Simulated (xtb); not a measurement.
**InSiH5O3 (SMILES [OH][In]([OH])[O][SiH3]): GFN0-xTB**

Aim: the vertical singlet–triplet gap of InSiH5O3 at GFN0-xTB, from 2 runs. 

The results are computed with xtb 6.7.1.

9 further runs of the same task are left out: 9 set aside as unsound or not needed.

## Step 1: The molecule

InSiH5O3: 10 atoms, total charge 0, spin state singlet. SMILES: `[OH][In]([OH])[O][SiH3]`. Geometry: a GFN2-xTB relaxation, a rough one for these elements and not checked as a minimum.

Bond lengths: O1–In2 1.937 Å, In2–O3 1.930 Å, In2–O4 1.947 Å, O4–Si5 1.618 Å, O1–H6 0.956 Å, O3–H7 0.959 Å, Si5–H8 1.476 Å, Si5–H9 1.473 Å, Si5–H10 1.462 Å. Some angles: O1–In2–O3 115.1°, O1–In2–O4 120.7°, O3–In2–O4 124.1°, In2–O4–Si5 135.2°, In2–O1–H6 114.0°, In2–O3–H7 106.8°, O4–Si5–H8 111.0°, O4–Si5–H9 110.9°, O4–Si5–H10 100.0°, H8–Si5–H9 108.4°.

## Step 2: Energy and gradient at GFN0-xTB

.CHRG reads:

```
0
```

.UHF reads:

```
0
```

in.coord reads:

```
$coord angs
    -0.7485700     1.0608400     1.9262600  O
     0.6069200    -0.0524000     1.1045600  In
     2.1275000    -0.4537700     2.2234400  O
     0.3677500    -0.7403200    -0.7007000  O
    -0.5263400    -0.3192700    -1.9813900  Si
    -1.5036200     1.2322200     1.3653100  H
     1.9619700    -0.0441700     3.0750000  H
    -1.9635300    -0.3174000    -1.6447600  H
    -0.1580800     1.0248600    -2.4592900  H
    -0.1640000    -1.3905800    -2.9084400  H
$end
```

Started as:

```sh
$ xtb --gfn 0 --grad -P 1 -- in.coord > run.log 2> xtb.err
```

The program printed:

```text
* xtb version 6.7.1
[...]
          :  # basis functions                  42          :
[...]
          :  # electrons                        30          :
[...]
 Zeroth order Hamiltonian       ...        0 min,  0.000 sec ( 11.979%)
[...]
         ::                     SUMMARY                     ::
         :::::::::::::::::::::::::::::::::::::::::::::::::::::
         :: total energy             -15.636674024687 Eh    ::
         :: gradient norm              0.034717378273 Eh/a0 ::
         :: HOMO-LUMO gap              3.363671446761 eV    ::
         ::.................................................::
         :: H0 energy                -15.553385144679 Eh    ::
         :: repulsion energy           0.091200652283 Eh    ::
         :: electrostat energy        -0.172215645112 Eh    ::
         :: -> Gsolv                   0.000000000000 Eh    ::
         ::    -> Gsasa                0.000000000000 Eh    ::
         ::    -> Gshift               0.000000000000 Eh    ::
         :: dispersion energy         -0.002273887178 Eh    ::
         :: short-range corr.          0.000000000000 Eh    ::
         :: add. restraining           0.000000000000 Eh    ::
         :: total charge               0.000000000000 e     ::
         :::::::::::::::::::::::::::::::::::::::::::::::::::::
[...]
        15        2.0000           -0.4326960             -11.7743 (HOMO)
        16                         -0.3090833              -8.4106 (LUMO)
[...]
     #   Z          covCN         q      C6AA      α(0)
     1   8 O        1.558    -0.588    24.759     6.726
     2  49 In       2.618     0.586   268.435    30.899
     3   8 O        1.558    -0.543    23.732     6.585
     4   8 O        1.522    -0.533    23.573     6.560
     5  14 Si       3.751     0.595   133.994    21.383
     6   1 H        0.843     0.328     0.639     1.253
     7   1 H        0.897     0.338     0.607     1.219
     8   1 H        0.915    -0.072     4.668     3.379
     9   1 H        0.915    -0.067     4.528     3.328
    10   1 H        0.919    -0.045     3.968     3.115
[...]
     #   Z sym  total        # sym  WBO       # sym  WBO       # sym  WBO
 ---------------------------------------------------------------------------
     1   8 O    1.877 --     6 H    0.983     2 In   0.725
     2  49 In   2.103 --     3 O    0.735     1 O    0.725     4 O    0.586
     3   8 O    1.891 --     7 H    0.983     2 In   0.735
     4   8 O    2.079 --     5 Si   1.314     2 In   0.586
     5  14 Si   4.005 --     4 O    1.314    10 H    0.886     9 H    0.882
                             8 H    0.881
     6   1 H    0.980 --     1 O    0.983
     7   1 H    0.979 --     3 O    0.983
     8   1 H    0.911 --     5 Si   0.881
     9   1 H    0.912 --     5 Si   0.882
    10   1 H    0.912 --     5 Si   0.886
 ---------------------------------------------------------------------------
[...]
          | TOTAL ENERGY              -15.636674024687 Eh   |
          | GRADIENT NORM               0.034717378273 Eh/α |
          | HOMO-LUMO GAP               3.363671446761 eV   |
           -------------------------------------------------
[...]
```

Standard error:

```text
normal termination of xtb
```

Run time: 0.033 s. Hardware: 1 thread of Intel Xeon 6975P-C (Granite Rapids), shared host.

## Step 3: The triplet

detailed.inp reads:

```
$chrg 0
$spin 2
$end
```

coord reads:

```
$coord angs
    -0.7485700     1.0608400     1.9262600  O
     0.6069200    -0.0524000     1.1045600  In
     2.1275000    -0.4537700     2.2234400  O
     0.3677500    -0.7403200    -0.7007000  O
    -0.5263400    -0.3192700    -1.9813900  Si
    -1.5036200     1.2322200     1.3653100  H
     1.9619700    -0.0441700     3.0750000  H
    -1.9635300    -0.3174000    -1.6447600  H
    -0.1580800     1.0248600    -2.4592900  H
    -0.1640000    -1.3905800    -2.9084400  H
$end
```

Started as:

```sh
$ xtb coord --grad --input detailed.inp --gfn 0 | tee run.log
```

The program printed:

```text
* xtb version 6.7.1
[...]
          :  # basis functions                  42          :
[...]
          :  # electrons                        30          :
[...]
 Zeroth order Hamiltonian       ...        0 min,  0.000 sec ( 11.486%)
[...]
         ::                     SUMMARY                     ::
         :::::::::::::::::::::::::::::::::::::::::::::::::::::
         :: total energy             -15.514207692722 Eh    ::
         :: gradient norm              0.078462590952 Eh/a0 ::
         :: HOMO-LUMO gap              2.385492106360 eV    ::
         ::.................................................::
         :: H0 energy                -15.430918812714 Eh    ::
         :: repulsion energy           0.091200652283 Eh    ::
         :: electrostat energy        -0.172215645112 Eh    ::
         :: -> Gsolv                   0.000000000000 Eh    ::
         ::    -> Gsasa                0.000000000000 Eh    ::
         ::    -> Gshift               0.000000000000 Eh    ::
         :: dispersion energy         -0.002273887178 Eh    ::
         :: short-range corr.          0.000000000000 Eh    ::
         :: add. restraining           0.000000000000 Eh    ::
         :: total charge               0.000000000000 e     ::
         :::::::::::::::::::::::::::::::::::::::::::::::::::::
[...]
        16        1.0000           -0.3090833              -8.4106 (HOMO)
        17                         -0.2214181              -6.0251 (LUMO)
[...]
     #   Z          covCN         q      C6AA      α(0)
     1   8 O        1.558    -0.588    24.759     6.726
     2  49 In       2.618     0.586   268.435    30.899
     3   8 O        1.558    -0.543    23.732     6.585
     4   8 O        1.522    -0.533    23.573     6.560
     5  14 Si       3.751     0.595   133.994    21.383
     6   1 H        0.843     0.328     0.639     1.253
     7   1 H        0.897     0.338     0.607     1.219
     8   1 H        0.915    -0.072     4.668     3.379
     9   1 H        0.915    -0.067     4.528     3.328
    10   1 H        0.919    -0.045     3.968     3.115
[...]
     #   Z sym  total        # sym  WBO       # sym  WBO       # sym  WBO
 ---------------------------------------------------------------------------
     1   8 O    1.645 --     6 H    0.987     2 In   0.527
     2  49 In   1.585 --     3 O    0.537     1 O    0.527     4 O    0.460
     3   8 O    1.704 --     7 H    0.987     2 In   0.537
     4   8 O    1.937 --     5 Si   1.323     2 In   0.460
     5  14 Si   4.007 --     4 O    1.323    10 H    0.881     9 H    0.880
                             8 H    0.880
     6   1 H    1.001 --     1 O    0.987
     7   1 H    1.000 --     3 O    0.987
     8   1 H    0.910 --     5 Si   0.880
     9   1 H    0.910 --     5 Si   0.880
    10   1 H    0.907 --     5 Si   0.881
 ---------------------------------------------------------------------------
[...]
          | TOTAL ENERGY              -15.514207692722 Eh   |
          | GRADIENT NORM               0.078462590952 Eh/α |
          | HOMO-LUMO GAP               2.385492106360 eV   |
           -------------------------------------------------
[...]
```

Standard error:

```text
normal termination of xtb
```

Run time: 0.029 s. Hardware: 1 thread of Intel Xeon 6975P-C (Granite Rapids), shared host.

## Step 4: Summary of results

At GFN0-xTB:

```
                                        quantity         value
                           singlet: total energy  -15.63667 Eh
                          singlet: dipole moment        1.76 D
                            singlet: HOMO energy     -11.77 eV
                            singlet: LUMO energy      -8.41 eV
                          singlet: HOMO–LUMO gap       3.36 eV
                      singlet: dispersion energy  -5.97 kJ/mol
               singlet: largest force on an atom    1.334 eV/Å
         singlet: mean polarisability (D4 model)    84.4 bohr³
                           triplet: total energy  -15.51421 Eh
                          triplet: dipole moment        5.29 D
            triplet: HOMO energy (partly filled)      -8.41 eV
                            triplet: LUMO energy      -6.03 eV
                      triplet: dispersion energy  -5.97 kJ/mol
               triplet: largest force on an atom    2.514 eV/Å
         triplet: mean polarisability (D4 model)    84.4 bohr³
vertical energy of the triplet above the singlet      3.332 eV
```

In words: The method runs without spin polarisation, so open shells lack the exchange term that lowers high spin: such gaps come out too high and can have the wrong sign. The largest force (singlet) is 1.33 eV/Å: the shape isn't a stationary point for this species at this level. At this shape the triplet lies 3.33 eV (322 kJ/mol) above the singlet.
